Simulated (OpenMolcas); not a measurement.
# A workflow on F

Aim: a series of 9 runs (ROHF/cc-pVTZ, CASSCF(7,4)/cc-pVTZ, CASPT2(7,4)/cc-pVTZ, CASPT2[IPEA 0](7,4)/cc-pVTZ, SC-NEVPT2(7,4)/cc-pVTZ, PC-NEVPT2(7,4)/cc-pVTZ, MC-PDFT[tPBE](7,4)/cc-pVTZ, MC-PDFT[ftPBE](7,4)/cc-pVTZ, and more) of F. 

The calculation is run with OpenMolcas 26.06.

### Step 1. A single-point energy at ROHF/cc-pVTZ (run 1)

step1.inp

```
* F Hartree-Fock
>>> EXPORT MOLCAS_PRINT=2

&GATEWAY
 BasLib=$CurrDir
 Coord
 1
 bohr
 F      0.00000000     0.00000000     0.00000000
 Basis=cc-pVTZ
 Group=NoSym

&SEWARD

&SCF
 UHF
 Spin=2
 PrOrbitals=1 1

&RASSCF
 FileOrb=$Project.UnaOrb
 Spin=2
 Nactel=1 0 0
 Inactive=4
 Ras2=1
 OutOrbitals=Canonical
 OrbListing=Nothing
```

The basis set cc-pVTZ is read from a file made from the Basis Set Exchange's data (not shown).

Started as:

```console
$ export MOLCAS_MEM=1860
$ pymolcas step1.inp > step1.log
```

Log:

```text
--- Start Module: gateway ---
[...]
--- Stop Module: gateway /rc=_RC_ALL_IS_WELL_ ---
[...]
      Basis functions           30
[...]
--- Start Module: scf ---
[...]
       Convergence after   9 Iterations
[...]
::    Total SCF energy                                -99.4055248597
[...]
      Total spin, S                                     0.5017057916
[...]
--- Stop Module: scf /rc=_RC_ALL_IS_WELL_ ---
--- Start Module: rasscf ---
[...]
      Number of active orbitals                  1
[...]
      Spin quantum number                      0.5
[...]
      Active orbitals                            1
[...]
      Number of CSFs                             1
[...]
      Number of root(s) required                 1
[...]
      Convergence after  6 iterations
[...]
      printout of CI-coefficients larger than  0.05 for root  1
      energy=     -99.400935
      conf/sym  1     Coeff  Weight
             1  u   1.00000 1.00000
      Natural orbitals and occupation numbers for root  1
      sym 1:   1.000000
      ************************************************************************************************************************
      *                                                    Final results                                                     *
[...]
::    RASSCF root number  1 Total energy:    -99.40093527
[...]
      Total electronic charge=    9.000000
      Total            charge=   -0.000000
[...]
      Dipole Moment (debye):
      Origin of the operator (angstrom)=    0.0000    0.0000    0.0000
                   X= -3.2431E-16               Y=  2.8782E-17               Z=  3.4847E-16           Total=  4.7690E-16
      Quadrupole Moment (debye*angstrom):
[...]
--- Stop Module: rasscf /rc=_RC_ALL_IS_WELL_ ---
[...]
```

It took 3.3 s on 1 thread of Intel Xeon Platinum 8259CL at 2.50GHz (Skylake/Cascade Lake), shared host; peak memory 0.37 GiB.

### Step 2. The F atom: the energy at CASSCF(7,4)/cc-pVTZ (run 2)

step2.input

```
* F CASSCF

&gateway
  baslib = $CurrDir
  coord
  1
  bohr
  F      0.00000000     0.00000000     0.00000000
  basis = cc-pVTZ
  group = NoSym

&seward

&rasscf
  fileorb = $CurrDir/step1.RasOrb
  spin = 2
  nactel = 7 0 0
  inactive = 1
  ras2 = 4
  orblisting = Nothing
  orbappear = Compact
```

The basis set cc-pVTZ is read from a file made from the Basis Set Exchange's data (not shown).

Run the same way, it converges to -99.40094 Eh (log not shown).

Runs 3 to 4 aren't shown in full; the table further down has their settings and results.

### Step 3. The F atom: a single-point energy at SC-NEVPT2(7,4)/cc-pVTZ (run 5)

step5.input

```
&GATEWAY
BASLIB = $CurrDir
COORD
1
bohr
F      0.00000000     0.00000000     0.00000000
BASIS = cc-pVTZ
GROUP = NoSym
&SEWARD
&RASSCF
FILEORB = $CurrDir/step2.RasOrb
SPIN = 2
NACTEL = 7 0 0
INACTIVE = 1
RAS2 = 4
ORBLISTING = Nothing
ORBAPPEAR = Compact
&CASPT2
SC-NEVPT2
FROZEN = 1
```

The basis set cc-pVTZ is read from a file made from the Basis Set Exchange's data (not shown).

Started as:

```console
$ export MOLCAS_MEM=1860
$ pymolcas step5.input > step5.log
```

Log:

```text
--- Start Module: gateway ---
[...]
--- Stop Module: gateway /rc=_RC_ALL_IS_WELL_ ---
[...]
      Basis functions           30
[...]
--- Start Module: rasscf ---
[...]
      Number of active orbitals                  4
[...]
      Spin quantum number                      0.5
[...]
      Active orbitals                            4
[...]
      Number of CSFs                             4
[...]
      Number of root(s) required                 1
[...]
 ###    WARNING: Problems in orbital optimization.                           ###
 ###############################################################################
  Warning: In symmetry  1, orbital p=   2 has diagonal density matrix element D(p,p) close to two. (2 - D(p,p))=  0.000000E+00
[...]
 ###    WARNING: Problems in orbital optimization.                           ###
 ###############################################################################
  Warning: In symmetry  1, orbital p=   2 has diagonal density matrix element D(p,p) close to two. (2 - D(p,p))=  0.000000E+00
[...]
      Convergence after  4 iterations
[...]
      printout of CI-coefficients larger than  0.05 for root  1
      energy=     -99.400935
      conf/sym  1111     Coeff  Weight
             1  222u   1.00000 1.00000
      Natural orbitals and occupation numbers for root  1
      sym 1:   2.000000   2.000000   2.000000   1.000000
      ************************************************************************************************************************
      *                                                    Final results                                                     *
[...]
::    RASSCF root number  1 Total energy:    -99.40093527
[...]
      Total electronic charge=    9.000000
      Total            charge=   -0.000000
[...]
      Dipole Moment (debye):
      Origin of the operator (angstrom)=    0.0000    0.0000    0.0000
                   X= -3.2430E-16               Y=  2.8782E-17               Z=  3.4847E-16           Total=  4.7690E-16
      Quadrupole Moment (debye*angstrom):
[...]
--- Stop Module: rasscf /rc=_RC_ALL_IS_WELL_ ---
--- Start Module: caspt2 ---
[...]
 ###    WARNING: User changed nr of frozen orbitals.                         ###
 ###############################################################################
[...]
      E2 (Variational):          -0.1851651919
[...]
      E2 (Variational):          -0.1847958143
      Total energy:             -99.5857310865
[...]
      Reference weight:           0.97531
[...]
::    SC-NEVPT2 Root  1     Total energy:    -99.58573109
[...]
--- Stop Module: caspt2 /rc=_RC_ALL_IS_WELL_ ---
[...]
```

Wall time 2.6 s (1 thread of Intel Xeon Platinum 8259CL at 2.50GHz (Skylake/Cascade Lake), shared host); peak memory 0.37 GiB.

Runs 6 to 8 aren't shown in full; the table further down has their settings and results.

### Step 4. The F atom: a single-point energy at MRCI(7,4)/cc-pVTZ (run 9)

step9.input

```
&GATEWAY
BasLib=$CurrDir
Coord
1
bohr
F      0.00000000     0.00000000     0.00000000
Basis=cc-pVTZ
Group=NoSym
&SEWARD
&RASSCF
FileOrb=$CurrDir/step2.RasOrb
Spin=2
Nactel=7 0 0
Inactive=1
Ras2=4
OrbListing=Nothing
OrbAppear=Compact
&MOTRA
LumOrb
Frozen=1
&GUGA
Electrons=7
Spin=2
Inactive=0
Active=4
CIAll=1
&MRCI
SDCI
```

The basis set cc-pVTZ is read from a file made from the Basis Set Exchange's data (not shown).

Run the same way, it converges to -99.61239 Eh (log not shown).

### Step 5. All runs side by side

| run | level | active rule | inactive | energy (Eh) | dipole moment (D) of the reference | wall time |
| --- | --- | --- | --- | --- | --- | --- |
| 1 | ROHF/cc-pVTZ | – | – | -99.400935 | 0.00 | 3.3 s |
| 2 | CASSCF(7,4)/cc-pVTZ | full valence | 1 | -99.400935 | 0.00 | 2.4 s |
| 3 | CASPT2(7,4)/cc-pVTZ | full valence | 1 | -99.608579 | 0.00 | 2.6 s |
| 4 | CASPT2[IPEA 0](7,4)/cc-pVTZ | full valence | 1 | -99.610948 | 0.00 | 2.5 s |
| 5 | SC-NEVPT2(7,4)/cc-pVTZ | full valence | 1 | -99.585731 | 0.00 | 2.6 s |
| 6 | PC-NEVPT2(7,4)/cc-pVTZ | full valence | 1 | -99.586100 | 0.00 | 2.5 s |
| 7 | MC-PDFT[tPBE](7,4)/cc-pVTZ | full valence | 1 | -99.646756 | 0.00 | 2.8 s |
| 8 | MC-PDFT[ftPBE](7,4)/cc-pVTZ | full valence | 1 | -99.677642 | 0.00 | 2.8 s |
| 9 | MRCI(7,4)/cc-pVTZ | full valence | 1 | -99.612387 | 0.00 | 3.3 s |

### Step 6. Results

| quantity | value |
| --- | --- |
| F atom, run 9: total energy | -99.61239 Eh |
| F atom, run 9: dipole moment (CASSCF density) | 0.00 D |

In words: Below the ROHF energy at the same shape and in the same basis (cc-pVTZ): CASSCF(7,4) +0.0 mEh; CASPT2(7,4) -207.6 mEh; CASPT2[IPEA 0](7,4) -210.0 mEh; SC-NEVPT2(7,4) -184.8 mEh; PC-NEVPT2(7,4) -185.2 mEh; MRCI(7,4) -211.5 mEh. Active-space methods hold only the correlation inside their space unless a perturbation or CI step follows. All runs together took 25 s, the longest 3.3 s.
